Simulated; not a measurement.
# SiRu: the cost of one run

Computed with an electronic-structure code (DFT r2SCAN, scalar-relativistic, plane waves, PAW, unless a step's input says otherwise).

2 further runs of the same task are left out: 2 set aside as unsound or not needed.

### 1 The system as given

The structure is orthorhombic, space group Cmmm (No. 65). Conventional cell: a = 3.626 Å, b = 4.168 Å, c = 3.808 Å, α = 90.00°, β = 90.00°, γ = 90.00°. Ti (site symmetry mmm) is surrounded by 8 Si at 2.63 to 2.82 Å and 4 Ti at 2.76 Å. Si (site symmetry mmm) is surrounded by 8 Ti at 2.63 to 2.82 Å and 4 Si at 2.76 Å.

Coordinates:

```cif
data_structure
_symmetry_space_group_name_H-M 'P 1'
_symmetry_Int_Tables_number 1
_cell_length_a 3.6265
_cell_length_b 7.6155
_cell_length_c 4.1679
_cell_angle_alpha 90.000
_cell_angle_beta 90.000
_cell_angle_gamma 90.000
_cell_volume 115.11
loop_
_atom_site_label
_atom_site_type_symbol
_atom_site_fract_x
_atom_site_fract_y
_atom_site_fract_z
_atom_site_occupancy
Ti1 Ti 0.00000 0.50000 0.05076 1
Ti2 Ti 0.50000 0.50000 0.55075 1
Ti3 Ti 0.50000 0.00000 0.55075 1
Ti4 Ti 0.00000 0.00000 0.05075 1
Si1 Si 0.00000 0.75000 0.55075 1
Si2 Si 0.00000 0.25000 0.55075 1
Si3 Si 0.50000 0.25000 0.05075 1
Si4 Si 0.50000 0.75000 0.05075 1
```

This cell was relaxed beforehand with the same method: volume 14.39 Å³/atom, gap on the mesh none (metal).

(A quick probe on a coarse mesh, which set the mesh and smearing, is not shown.)

### 3 Relaxing cell and atoms (SiRu, the other end member)

input.yaml reads:

```yaml
crystal:
  lattice:
    - [3.4994039615, 0.0, 0.0]
    - [0.0, 7.3485829844, 0.0]
    - [0.0, 0.0, 4.0217870663]
  atoms:
    - { symbol: Ru, position: [0.0, 0.5, 0.0507583609] }
    - { symbol: Ru, position: [0.5, 0.5, 0.5507531654] }
    - { symbol: Ru, position: [0.5, 0.0, 0.550749358] }
    - { symbol: Ru, position: [0.0, 0.0, 0.0507548577] }
    - { symbol: Si, position: [0.0, 0.7500018709, 0.5507458242] }
    - { symbol: Si, position: [0.0, 0.2499981291, 0.5507458242] }
    - { symbol: Si, position: [0.5, 0.2500038708, 0.0507463049] }
    - { symbol: Si, position: [0.5, 0.7499961292, 0.0507463049] }
basis:
  ecutwfc: 500
kpoints:
  mp_grid: { grid: [10, 6, 10] }
hamiltonian:
  xc: r2scan
scf:
  occupations: { method: gaussian, width: 0.1 }
output:
  forces: true
  stress: true
  eigenvalues: true
relax:
  adjacent_minimum: "off"
  f_tol: 0.01
  max_steps: 60
  cell: { stress_tol: 0.1 }
```

The run is started by

```
$ dft run input.yaml --threads 2 --pin off --max-ram 5120MiB --backend cpu --events-out ev --progress --plain --runs-dir out
```

Q: Estimate wall time and peak memory on 2 threads of Oxide Virtual Turin-like (Zen 5), shared host.

About 5.8 min, with a peak of 1.1 GiB.
